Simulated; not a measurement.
# SrGa2Au2: a trial structure relaxed, part 2 of 3

Where does SrGa2Au2 go from the start given, DySi2Ru2 type (I4/mmm, No. 139)?

DFT PBE, scalar-relativistic, plane waves, PAW. The steps go on from the part before.

## (4) Full relaxation

File input.yaml:

```yaml
crystal:
  lattice:
    - [-2.3365918047, 2.3365918047, 5.1012047285]
    - [2.3365918047, -2.3365918047, 5.1012047285]
    - [2.3365918047, 2.3365918047, -5.1012047285]
  atoms:
    - { symbol: Sr, position: [0.0, 0.0, 0.0] }
    - { symbol: Ga, position: [0.3724705708, 0.3724705708, 0.0] }
    - { symbol: Ga, position: [0.6275294292, 0.6275294292, 0.0] }
    - { symbol: Au, position: [0.75, 0.25, 0.5] }
    - { symbol: Au, position: [0.25, 0.75, 0.5] }
basis:
  ecutwfc: 420
kpoints:
  mp_grid: { grid: [12, 12, 12] }
hamiltonian:
  xc: pbe
scf:
  occupations: { method: gaussian, width: 0.1 }
output:
  forces: true
  stress: true
  eigenvalues: true
relax:
  adjacent_minimum: "off"
  f_tol: 0.01
  max_steps: 80
  cell: { stress_tol: 0.05 }
```

On the command line:

```bash
$ dft run input.yaml --threads 1 --pin off --max-ram 2560MiB --backend cpu --events-out ev --progress --plain --runs-dir out
```

Output:

```text
Warning: RAYON_NUM_THREADS=1 ignored (pool sized by the plan → 1); use --threads N
Engine: dft, aarch64-unknown-linux-gnu
Pseudopotentials: kind: paw
Pseudopotential: Sr, paw, valence charge 10, recommended cutoff 420 eV (normal), Sr.paw
Pseudopotential: Ga, paw, valence charge 13, recommended cutoff 420 eV (normal), Ga.paw
Pseudopotential: Au, paw, valence charge 19, recommended cutoff 420 eV (normal), Au.paw
Functional definition: PBE
  parameter kappa = 0.804
  parameter beta = 0.06672455060314922
  exchange = pbe_x(kappa = kappa, mu = beta*pi^2/3)
  correlation = pbe_c(beta = beta)
Crystal: 5 atoms, lattice volume = 111.403 Å³
Basis set: ecut = 420 eV, 2137 PW (Γ), exchange–correlation on 90×90×90 points (8 copies of the dense FFT grid, shifted against one another)
Bands: 45, of which v1, the nominal top of the filled ones, is band 37 counted from 1 (36 counted from 0)
Symmetry: 16 space group operations
Space group: I4/mmm (ITA 139), of the structure as read, at distance tolerance 4.8e-5 Å
k-points: 163 of 1728
Non-local potential: Sr, projectors of the file, l = 0: 3, l = 1: 2, l = 2: 2
Non-local potential: Ga, projectors of the file, l = 0: 2, l = 1: 2, l = 2: 3, l = 3: 1
Non-local potential: Au, projectors of the file, l = 0: 3, l = 1: 2, l = 2: 2, l = 3: 1
PAW form: soft (Blöchl's): semilocal exchange-correlation on the pseudo side does not see the compensation charge
PAW one-centre angular grid: Sr, 110 points (default); XC on 64 Gauss nodes
PAW one-centre angular grid: Ga, 590 points (default); XC on 64 Gauss nodes
PAW one-centre angular grid: Au, 590 points (default); XC on 64 Gauss nodes
Initial density: superposition of atomic densities (neutral atoms: chi_scale 0, normalization atom), corrected by the library's trained network
Initial wavefunctions: pseudopotential atomic-orbital guess
Functional: x = pbe(κ = 0.804, μ = 0.2195149727645171), c = pbe(β = 0.06672455060314922)
SCF iter   1: F=—  HF=-37411.773589 eV  |F-HF|=—  |Δ(HF+E_count)|=         —  Δρ=1.77e-3  dr2=3.81e-3  ethr=1.77e-3  ⟨swp⟩=7.6  Hψ=31184  notcnv=0  defer=65
preconditioner: auto → Kerker (q_TF=auto, 2.548 Å⁻¹)  [metal: Δε(μ)=0.008 eV  Ē_g=12.950 eV  σ=0.100 eV  W_gap=0.04  n_scr=32 (ndim 8)  ℏωp=26.3 eV  f_vac=0.000  D(μ)=2.29/eV (n_scr^D=14)]
SCF iter   2: F=—  HF=-37411.777926 eV  |F-HF|=—  |Δ(HF+E_count)|=   4.34e-3  Δρ=8.50e-4  dr2=4.93e-4  ethr=5.15e-6  ⟨swp⟩=2.8  Hψ=15367  notcnv=0  defer=71
SCF iter   3: F=—  HF=-37411.778068 eV  |F-HF|=—  |Δ(HF+E_count)|=   1.42e-4  Δρ=4.59e-4  dr2=1.59e-4  ethr=6.66e-7  ⟨swp⟩=2.7  Hψ=12655  notcnv=0  defer=71
SCF iter   4: F=—  HF=-37411.778148 eV  |F-HF|=—  |Δ(HF+E_count)|=   7.97e-5  Δρ=1.27e-4  dr2=1.29e-5  ethr=2.15e-7  ⟨swp⟩=2.0  Hψ=11019  notcnv=0  defer=71
SCF iter   5: F=—  HF=-37411.778239 eV  |F-HF|=—  |Δ(HF+E_count)|=   9.18e-5  Δρ=4.39e-5  dr2=3.81e-6  ethr=1.75e-8  ⟨swp⟩=2.0  Hψ=11026  notcnv=0  defer=71
SCF iter   6: F=—  HF=-37411.778238 eV  |F-HF|=—  |Δ(HF+E_count)|=   9.90e-7  Δρ=2.21e-5  dr2=9.09e-7  ethr=5.15e-9  ⟨swp⟩=2.0  Hψ=11038  notcnv=0  defer=71
SCF iter   7: F=-37411.778238 eV  HF=-37411.778238 eV  |F-HF|=3.65e-8  |Δ(HF+E_count)|=   3.66e-8  Δρ=5.63e-6  dr2=7.93e-8  ethr=1.35e-10  ⟨swp⟩=8.9  Hψ=35365  notcnv=0
SCF 1 converged in 7 iterations: F = -37411.778238 eV  dr2 = 7.93e-8
relax step   1: F+E_penalty+E_count = -37411.77823840 eV  Δ(F+E_penalty+E_count) = +0.000e0 eV  max|allowed force component| = 3.393e-2 eV/Å  Δτ_max = 0.0000 Å  P = +0.091 GPa  Ω = 111.403 Å³  (7 SCF iters, dr2 threshold 1.00e-7 eV, accepted)
Crystal: 5 atoms, lattice volume = 111.650 Å³
Basis set: ecut = 420 eV, 2169 PW (Γ), exchange–correlation on 90×90×90 points (8 copies of the dense FFT grid, shifted against one another)
Initial density: handed on by an earlier stage of this run
Initial wavefunctions: those handed on with the density
iter 1 solved again at ethr=1.91e-6 eV; its pass at ethr=3.10e-3 eV (dr2=1.41e-3 eV) is discarded
SCF iter   1: F=—  HF=-37411.779405 eV  |F-HF|=—  |Δ(HF+E_count)|=         —  Δρ=8.53e-4  dr2=1.25e-3  ethr=1.91e-6  ⟨swp⟩=2.3  Hψ=32397  notcnv=0
preconditioner: auto → Kerker (q_TF=auto, 2.548 Å⁻¹)  [metal: Δε(μ)=0.001 eV  Ē_g=12.935 eV  σ=0.100 eV  W_gap=0.01  n_scr=32 (ndim 8)  ℏωp=26.3 eV  f_vac=0.000  D(μ)=2.30/eV (n_scr^D=14)]
SCF iter   2: F=—  HF=-37411.779200 eV  |F-HF|=—  |Δ(HF+E_count)|=   2.05e-4  Δρ=4.23e-4  dr2=3.79e-4  ethr=1.69e-6  ⟨swp⟩=1.1  Hψ=7366  notcnv=0
SCF iter   3: F=—  HF=-37411.779108 eV  |F-HF|=—  |Δ(HF+E_count)|=   9.22e-5  Δρ=1.13e-4  dr2=6.62e-5  ethr=5.12e-7  ⟨swp⟩=2.8  Hψ=10898  notcnv=0
SCF iter   4: F=—  HF=-37411.779186 eV  |F-HF|=—  |Δ(HF+E_count)|=   7.77e-5  Δρ=6.16e-5  dr2=6.12e-6  ethr=8.95e-8  ⟨swp⟩=2.4  Hψ=10159  notcnv=0
SCF iter   5: F=—  HF=-37411.779184 eV  |F-HF|=—  |Δ(HF+E_count)|=   1.46e-6  Δρ=2.31e-5  dr2=6.26e-7  ethr=8.27e-9  ⟨swp⟩=2.0  Hψ=11422  notcnv=0
SCF iter   6: F=—  HF=-37411.779184 eV  |F-HF|=—  |Δ(HF+E_count)|=   3.53e-7  Δρ=1.22e-5  dr2=1.88e-7  ethr=8.46e-10  ⟨swp⟩=2.0  Hψ=11535  notcnv=0
SCF iter   7: F=-37411.779184 eV  HF=-37411.779184 eV  |F-HF|=4.87e-10  |Δ(HF+E_count)|=   1.69e-8  Δρ=3.35e-6  dr2=1.63e-8  ethr=1.20e-10  ⟨swp⟩=5.8  Hψ=29565  notcnv=0
SCF 2 converged in 7 iterations: F = -37411.779184 eV  dr2 = 1.63e-8
relax step   2: F+E_penalty+E_count = -37411.77918369 eV  Δ(F+E_penalty+E_count) = -9.453e-4 eV  max|allowed force component| = 1.148e-2 eV/Å  Δτ_max = 0.0058 Å  P = +0.012 GPa  Ω = 111.650 Å³  energy of the carried Pulay correction = -6.153e-5 eV  (7 SCF iters, dr2 threshold 8.88e-8 eV, accepted)
Crystal: 5 atoms, lattice volume = 111.871 Å³
iter 1 solved again at ethr=4.00e-6 eV; its pass at ethr=3.10e-3 eV (dr2=2.96e-3 eV) is discarded
SCF iter   1: F=—  HF=-37411.780930 eV  |F-HF|=—  |Δ(HF+E_count)|=         —  Δρ=1.52e-3  dr2=3.16e-3  ethr=4.00e-6  ⟨swp⟩=2.0  Hψ=37907  notcnv=0
preconditioner: auto → Kerker (q_TF=auto, 2.547 Å⁻¹)  [metal: Δε(μ)=0.008 eV  Ē_g=12.927 eV  σ=0.100 eV  W_gap=0.04  n_scr=32 (ndim 8)  ℏωp=26.3 eV  f_vac=0.000  D(μ)=2.27/eV (n_scr^D=14)]
SCF iter   2: F=—  HF=-37411.780400 eV  |F-HF|=—  |Δ(HF+E_count)|=   5.30e-4  Δρ=8.05e-4  dr2=1.14e-3  ethr=4.00e-6  ⟨swp⟩=1.1  Hψ=7347  notcnv=0
SCF iter   3: F=—  HF=-37411.780130 eV  |F-HF|=—  |Δ(HF+E_count)|=   2.70e-4  Δρ=1.49e-4  dr2=8.68e-5  ethr=1.54e-6  ⟨swp⟩=2.0  Hψ=11408  notcnv=0
SCF iter   4: F=—  HF=-37411.780105 eV  |F-HF|=—  |Δ(HF+E_count)|=   2.50e-5  Δρ=6.36e-5  dr2=1.10e-5  ethr=1.17e-7  ⟨swp⟩=2.0  Hψ=7839  notcnv=0
SCF iter   5: F=—  HF=-37411.780207 eV  |F-HF|=—  |Δ(HF+E_count)|=   1.02e-4  Δρ=2.26e-5  dr2=9.70e-7  ethr=1.48e-8  ⟨swp⟩=2.0  Hψ=11695  notcnv=0
SCF iter   6: F=—  HF=-37411.780207 eV  |F-HF|=—  |Δ(HF+E_count)|=   3.27e-8  Δρ=7.92e-6  dr2=8.48e-8  ethr=1.31e-9  ⟨swp⟩=2.0  Hψ=11891  notcnv=0
SCF iter   7: F=-37411.780207 eV  HF=-37411.780207 eV  |F-HF|=5.64e-8  |Δ(HF+E_count)|=   2.06e-8  Δρ=4.90e-6  dr2=1.76e-8  ethr=9.04e-11  ⟨swp⟩=6.1  Hψ=33286  notcnv=0
SCF 3 converged in 7 iterations: F = -37411.780207 eV  dr2 = 1.76e-8
relax step   3: F+E_penalty+E_count = -37411.78020669 eV  Δ(F+E_penalty+E_count) = -1.023e-3 eV  max|allowed force component| = 2.505e-2 eV/Å  Δτ_max = 0.0110 Å  P = +0.005 GPa  Ω = 111.871 Å³  energy of the carried Pulay correction = -1.163e-4 eV  (7 SCF iters, dr2 threshold 6.69e-8 eV, accepted)
Crystal: 5 atoms, lattice volume = 112.011 Å³
iter 1 solved again at ethr=1.22e-6 eV; its pass at ethr=3.10e-3 eV (dr2=9.00e-4 eV) is discarded
SCF iter   1: F=—  HF=-37411.780472 eV  |F-HF|=—  |Δ(HF+E_count)|=         —  Δρ=5.56e-4  dr2=6.04e-4  ethr=1.22e-6  ⟨swp⟩=3.0  Hψ=33182  notcnv=0
preconditioner: auto → Kerker (q_TF=auto, 2.546 Å⁻¹)  [metal: Δε(μ)=0.010 eV  Ē_g=12.913 eV  σ=0.100 eV  W_gap=0.06  n_scr=32 (ndim 8)  ℏωp=26.3 eV  f_vac=0.000  D(μ)=2.20/eV (n_scr^D=14)]
SCF iter   2: F=—  HF=-37411.780372 eV  |F-HF|=—  |Δ(HF+E_count)|=   1.00e-4  Δρ=2.89e-4  dr2=1.87e-4  ethr=8.16e-7  ⟨swp⟩=1.2  Hψ=7366  notcnv=0
SCF iter   3: F=—  HF=-37411.780326 eV  |F-HF|=—  |Δ(HF+E_count)|=   4.52e-5  Δρ=8.29e-5  dr2=2.75e-5  ethr=2.52e-7  ⟨swp⟩=2.8  Hψ=10948  notcnv=0
SCF iter   4: F=—  HF=-37411.780412 eV  |F-HF|=—  |Δ(HF+E_count)|=   8.52e-5  Δρ=4.40e-5  dr2=2.96e-6  ethr=3.72e-8  ⟨swp⟩=2.0  Hψ=11411  notcnv=0
SCF iter   5: F=—  HF=-37411.780411 eV  |F-HF|=—  |Δ(HF+E_count)|=   9.20e-7  Δρ=2.16e-5  dr2=7.19e-7  ethr=4.00e-9  ⟨swp⟩=2.0  Hψ=11816  notcnv=0
SCF iter   6: F=—  HF=-37411.780410 eV  |F-HF|=—  |Δ(HF+E_count)|=   2.77e-7  Δρ=7.96e-6  dr2=9.64e-8  ethr=9.71e-10  ⟨swp⟩=2.0  Hψ=12014  notcnv=0
SCF iter   7: F=-37411.780410 eV  HF=-37411.780410 eV  |F-HF|=2.18e-10  |Δ(HF+E_count)|=   1.30e-8  Δρ=1.95e-6  dr2=5.34e-9  ethr=5.30e-11  ⟨swp⟩=5.8  Hψ=32925  notcnv=0
SCF 4 converged in 7 iterations: F = -37411.780410 eV  dr2 = 5.34e-9
relax step   4: F+E_penalty+E_count = -37411.78041046 eV  Δ(F+E_penalty+E_count) = -2.038e-4 eV  max|allowed force component| = 1.558e-2 eV/Å  Δτ_max = 0.0025 Å  P = -0.051 GPa  Ω = 112.011 Å³  energy of the carried Pulay correction = -1.511e-4 eV  (7 SCF iters, dr2 threshold 3.92e-8 eV, accepted)
Crystal: 5 atoms, lattice volume = 111.893 Å³
Basis set: ecut = 420 eV, 2145 PW (Γ), exchange–correlation on 90×90×90 points (8 copies of the dense FFT grid, shifted against one another)
iter 1 solved again at ethr=3.42e-7 eV; its pass at ethr=3.10e-3 eV (dr2=2.53e-4 eV) is discarded
SCF iter   1: F=—  HF=-37411.780444 eV  |F-HF|=—  |Δ(HF+E_count)|=         —  Δρ=2.79e-4  dr2=7.99e-5  ethr=3.42e-7  ⟨swp⟩=3.0  Hψ=35942  notcnv=0
preconditioner: auto → Kerker (q_TF=auto, 2.547 Å⁻¹)  [metal: Δε(μ)=0.016 eV  Ē_g=12.912 eV  σ=0.100 eV  W_gap=0.09  n_scr=32 (ndim 8)  ℏωp=26.3 eV  f_vac=0.000  D(μ)=2.13/eV (n_scr^D=10)]
SCF iter   2: F=—  HF=-37411.780434 eV  |F-HF|=—  |Δ(HF+E_count)|=   9.30e-6  Δρ=1.67e-4  dr2=3.36e-5  ethr=1.08e-7  ⟨swp⟩=1.0  Hψ=7335  notcnv=0
SCF iter   3: F=—  HF=-37411.780420 eV  |F-HF|=—  |Δ(HF+E_count)|=   1.40e-5  Δρ=2.99e-5  dr2=1.22e-6  ethr=4.54e-8  ⟨swp⟩=2.0  Hψ=9854  notcnv=0
SCF iter   4: F=—  HF=-37411.780514 eV  |F-HF|=—  |Δ(HF+E_count)|=   9.37e-5  Δρ=1.74e-5  dr2=3.29e-7  ethr=1.65e-9  ⟨swp⟩=2.0  Hψ=12433  notcnv=0
SCF iter   5: F=—  HF=-37411.780514 eV  |F-HF|=—  |Δ(HF+E_count)|=   8.39e-8  Δρ=7.81e-6  dr2=7.77e-8  ethr=4.45e-10  ⟨swp⟩=2.0  Hψ=11745  notcnv=0
SCF iter   6: F=-37411.780514 eV  HF=-37411.780514 eV  |F-HF|=8.59e-10  |Δ(HF+E_count)|=   1.54e-8  Δρ=2.72e-6  dr2=1.14e-8  ethr=3.90e-11  ⟨swp⟩=5.8  Hψ=32140  notcnv=0
SCF 5 converged in 6 iterations: F = -37411.780514 eV  dr2 = 1.14e-8
relax step   5: F+E_penalty+E_count = -37411.78051400 eV  Δ(F+E_penalty+E_count) = -1.035e-4 eV  max|allowed force component| = 8.447e-3 eV/Å  Δτ_max = 0.0012 Å  P = +0.029 GPa  Ω = 111.893 Å³  energy of the carried Pulay correction = -1.220e-4 eV  (6 SCF iters, dr2 threshold 2.88e-8 eV, accepted)
Initial wavefunctions: pseudopotential atomic-orbital guess (no wavefunctions were taken with the density)
iter 1 solved again at ethr=2.00e-6 eV; its pass at ethr=3.10e-3 eV (dr2=1.48e-3 eV) is discarded
SCF iter   1: F=—  HF=-37411.779486 eV  |F-HF|=—  |Δ(HF+E_count)|=         —  Δρ=3.40e-4  dr2=2.92e-6  ethr=2.00e-6  ⟨swp⟩=3.0  Hψ=48016  notcnv=0
eigensolver tolerance schedule: the retry pair's looser diagonalisation over-reported the residual by 505.84 of it (diagonalisation noise at 0.48 of the residual, at the tolerance the schedule requests for it); recorded, not acted on — ethr = c·dr2/N_el stays at c = 1.0e-1
preconditioner: auto → Kerker (q_TF=auto, 2.547 Å⁻¹)  [metal: Δε(μ)=0.014 eV  Ē_g=12.912 eV  σ=0.100 eV  W_gap=0.08  n_scr=32 (ndim 8)  ℏωp=26.3 eV  f_vac=0.000  D(μ)=2.13/eV (n_scr^D=10)]
SCF iter   2: F=—  HF=-37411.780362 eV  |F-HF|=—  |Δ(HF+E_count)|=   8.76e-4  Δρ=1.73e-4  dr2=7.42e-7  ethr=3.94e-9  ⟨swp⟩=2.7  Hψ=14039  notcnv=0
SCF iter   3: F=—  HF=-37411.780631 eV  |F-HF|=—  |Δ(HF+E_count)|=   2.69e-4  Δρ=4.30e-6  dr2=8.87e-9  ethr=1.00e-9  ⟨swp⟩=2.0  Hψ=11639  notcnv=0
SCF iter   4: F=—  HF=-37411.780631 eV  |F-HF|=—  |Δ(HF+E_count)|=   8.54e-8  Δρ=1.02e-6  dr2=1.32e-9  ethr=1.20e-11  ⟨swp⟩=2.0  Hψ=11691  notcnv=0
SCF iter   5: F=—  HF=-37411.780631 eV  |F-HF|=—  |Δ(HF+E_count)|=  5.09e-10  Δρ=6.28e-7  dr2=7.07e-10  ethr=1.78e-12  ⟨swp⟩=2.0  Hψ=9347  notcnv=0
SCF iter   6: F=—  HF=-37411.780631 eV  |F-HF|=—  |Δ(HF+E_count)|=  5.82e-11  Δρ=3.36e-7  dr2=2.54e-10  ethr=1.00e-12  ⟨swp⟩=2.0  Hψ=10024  notcnv=0
SCF iter   7: F=-37411.780631 eV  HF=-37411.780631 eV  |F-HF|=2.18e-11  |Δ(HF+E_count)|=    0.00e0  Δρ=1.21e-7  dr2=3.12e-11  ethr=1.00e-12  ⟨swp⟩=4.0  Hψ=32041  notcnv=0
SCF 6 converged in 7 iterations: F = -37411.780631 eV  dr2 = 3.12e-11
relax step   6: F+E_penalty+E_count = -37411.78063106 eV  Δ(F+E_penalty+E_count) = -1.171e-4 eV  max|allowed force component| = 8.452e-3 eV/Å  Δτ_max = 0.0000 Å  P = +0.028 GPa  Ω = 111.893 Å³  stress off target by 2.91e-2 GPa  SCF on the basis re-selected at this cell (its energy is not comparable with the rows above)  (7 SCF iters)
basis re-selected at this cell: Δ(F+E_penalty+E_count) = -1.171e-4 eV, ΔP = -0.001 GPa vs the last step (what re-selecting the basis moved, of the pressure what is left beyond the Pulay correction that the steps carried, after the strain that the cell walked since its last selection, with what the two solves' SCF thresholds leave and, on support functions, any second-order correction that the steps lacked; it is no measure of the basis error at this ecutwfc). This SCF's stress stands 2.91e-2 GPa from its target on what of the cell is left free (relax.cell.stress_tol is 5.00e-2 GPa) and its largest allowed force component is 8.45e-3 eV/Å (relax.f_tol is 1.00e-2 eV/Å): within both
SCF converged after 7 iterations
Free energy (F): -37411.780631 eV
Harris-Foulkes:  -37411.780631 eV  (|F-HF|=2.18e-11)
Internal energy: -37411.769967 eV  (E = F + TS)
E sigma→0 (E₀):  -37411.775299 eV
Entropy (-TS):   -0.010664 eV (-2.133 meV/atom)
Fermi energy:    12.034976 eV
--- Per-component energies (eV) ---
  E_band       = -824.533191
  E_kinetic    = 1684.491956
  E_local      = -9776.530113  (includes V_loc(G=0)·N_el)
  E_nonlocal   = 1192.528397
  E_hartree    = 4242.140775
  E_xc         = -768.818679
  E_vxc        = -829.984366  (∫ρ·V_xc dr)
  E_paw        = -26080.909915  (= ΣΔE_a)
  E_vpaw       = -1579.323363  (= ΣTr[D̂ρ^β])
  E_aug_tail   = 0.002569  (compensation charges beyond the density's cutoff)
  E_ewald      = -7904.674957
  E_smearing   = -0.010664  (= −TS)
  E_closure    = -0.000000  (closes the sum)
  Σ components = -37411.780631   (vs F -37411.780631, Δ=0.00e0)
--- Forces (eV/Å), atoms counted from 1 ---
  atom   1  Sr     0.00000000    -0.00000000    -0.00000000
  atom   2  Ga     0.00000000    -0.00000000     0.00845153
  atom   3  Ga    -0.00000000    -0.00000000    -0.00845153
  atom   4  Au     0.00000000     0.00000000     0.00000000
  atom   5  Au    -0.00000000     0.00000000    -0.00000000
  max |Σ_I F_I| component: 4.51e-17 eV/Å
--- Stress (GPa, compression-positive) ---
        0.029073      -0.000000       0.000000
       -0.000000       0.029073      -0.000000
        0.000000       0.000000       0.026933
  P = ⅓ Tr σ = 0.0284 GPa (0.284 kbar)
--- Band table (eV; the first three rows and the last of 163) ---
  k-point 0: bands = ["-93.8938", "-93.8931", "-45.3340", "-45.3340", "-45.3171", "-45.3171", "-45.3075", "-45.3046", "-23.4933", "-5.5251", "-5.5169", "-5.5169", "-2.8653", "-2.7695", "-2.7695", "-2.7404", "-2.7282", "-2.7172", "-2.6735", "-2.6547", "-2.6547", "-2.5818", "2.6398", "5.0969", "6.5709", "6.7076", "6.8813", "6.8813", "7.7439", "7.7439", "7.9626", "8.1077", "8.7690", "9.8889", "9.8947", "11.1629", "11.1629", "12.3775", "12.8877", "14.2318", "14.2318", "15.4490", "16.1014", "16.2031", "17.5013"]
  k-point 1: bands = ["-93.8937", "-93.8931", "-45.3341", "-45.3328", "-45.3184", "-45.3170", "-45.3074", "-45.3047", "-23.4932", "-5.5247", "-5.5210", "-5.5194", "-2.8656", "-2.7722", "-2.7704", "-2.7399", "-2.7276", "-2.7154", "-2.6745", "-2.6559", "-2.6546", "-2.5821", "2.7420", "5.1423", "6.5982", "6.7269", "6.8829", "6.9299", "7.6557", "7.7522", "7.9460", "8.0584", "8.5778", "9.8450", "9.8687", "10.5265", "11.2852", "12.6167", "13.3736", "13.6140", "14.6492", "15.7720", "16.0728", "16.6756", "17.5084"]
  k-point 2: bands = ["-93.8937", "-93.8932", "-45.3344", "-45.3294", "-45.3217", "-45.3168", "-45.3071", "-45.3050", "-23.4927", "-5.5316", "-5.5265", "-5.5236", "-2.8661", "-2.7790", "-2.7726", "-2.7385", "-2.7258", "-2.7111", "-2.6767", "-2.6593", "-2.6546", "-2.5828", "3.0338", "5.2701", "6.5077", "6.8814", "6.9624", "7.0660", "7.4566", "7.7393", "7.8934", "7.9318", "8.0585", "9.6808", "9.7843", "9.9773", "11.5700", "12.1706", "12.8609", "14.9713", "15.4960", "15.9306", "15.9309", "16.8978", "17.5941"]
  k-point 162: bands = ["-93.8938", "-93.8931", "-45.3340", "-45.3340", "-45.3171", "-45.3171", "-45.3075", "-45.3046", "-23.4930", "-5.5466", "-5.5153", "-5.5153", "-2.8701", "-2.7799", "-2.7799", "-2.7494", "-2.7202", "-2.6975", "-2.6930", "-2.6443", "-2.6443", "-2.5826", "3.5711", "4.1668", "6.7219", "6.7748", "6.8840", "6.8840", "7.5386", "7.6740", "7.6915", "7.6915", "8.1097", "8.7687", "10.9827", "10.9827", "11.5243", "14.1353", "15.2799", "15.4344", "15.8767", "16.0972", "16.2464", "16.2464", "16.5968"]
--- Relaxed structure (5 steps of the walk, 5 accepted, 1 SCFs on fresh bases) ---
  F+E_penalty+E_count = -37411.78063106 eV   max|allowed force component| = 8.452e-3 eV/Å   (the final SCF, on the basis selected at the relaxed cell)
  cell:  # Å, volume = 111.8935 Å³
    - [-2.3620865551696726, 2.3620865551696726, 5.013640827067723]
    - [2.3620865551696726, -2.3620865551696726, 5.013640827067723]
    - [2.3620865551696726, 2.3620865551696726, -5.013640827067723]
  atoms:
    - { symbol: Sr, position: [-1.1477076579012902e-19, -1.1477076579012897e-19, 1.457887758693175e-34] }
    - { symbol: Ga, position: [0.37045793884602835, 0.37045793884602835, -1.8257810974433906e-34] }
    - { symbol: Ga, position: [0.6295420611539717, 0.6295420611539717, -2.4755669010855106e-34] }
    - { symbol: Au, position: [0.7500000000000002, 0.25, 0.5000000000000001] }
    - { symbol: Au, position: [0.25, 0.7500000000000002, 0.5000000000000001] }
```

Run time: 4.8 min. Hardware: 1 thread of Arm Neoverse V1, shared host; peak memory 0.83 GiB.

The steps of the relaxation:

| step | energy from step 1 (eV/cell) | largest force component (eV/Å) | pressure (GPa) | volume (Å³) |
| --- | --- | --- | --- | --- |
| 1 | 0.0000 | 0.0339 | 0.09 | 111.40 |
| 2 | -0.0009 | 0.0115 | 0.01 | 111.65 |
| 3 | -0.0020 | 0.0251 | 0.01 | 111.87 |
| 4 | -0.0022 | 0.0156 | -0.05 | 112.01 |
| 5 | -0.0023 | 0.0084 | 0.03 | 111.89 |
| 6 | -0.0024 | 0.0085 | 0.03 | 111.89 |

Step 1 is the start. Step 6 repeats the geometry before it on a plane-wave basis chosen anew for that cell, so its energy need not be comparable with the rows above.

Lengths and angles in the start's conventional setting:

|  | before | after | change |
| --- | --- | --- | --- |
| a (Å) | 4.673 | 4.724 | +1.1 % |
| b (Å) | 4.673 | 4.724 | +1.1 % |
| c (Å) | 10.202 | 10.027 | -1.7 % |
| volume (Å³/atom) | 22.28 | 22.38 | +0.4 % |
| shortest distance (Å) | 2.602 | 2.598 | -0.2 % |
| space group (0.01 Å) | I4/mmm | I4/mmm | same |

The run keeps the 16 symmetry operations of the start, so it could not have lowered the symmetry.

(Continued in part 3 of 3.)
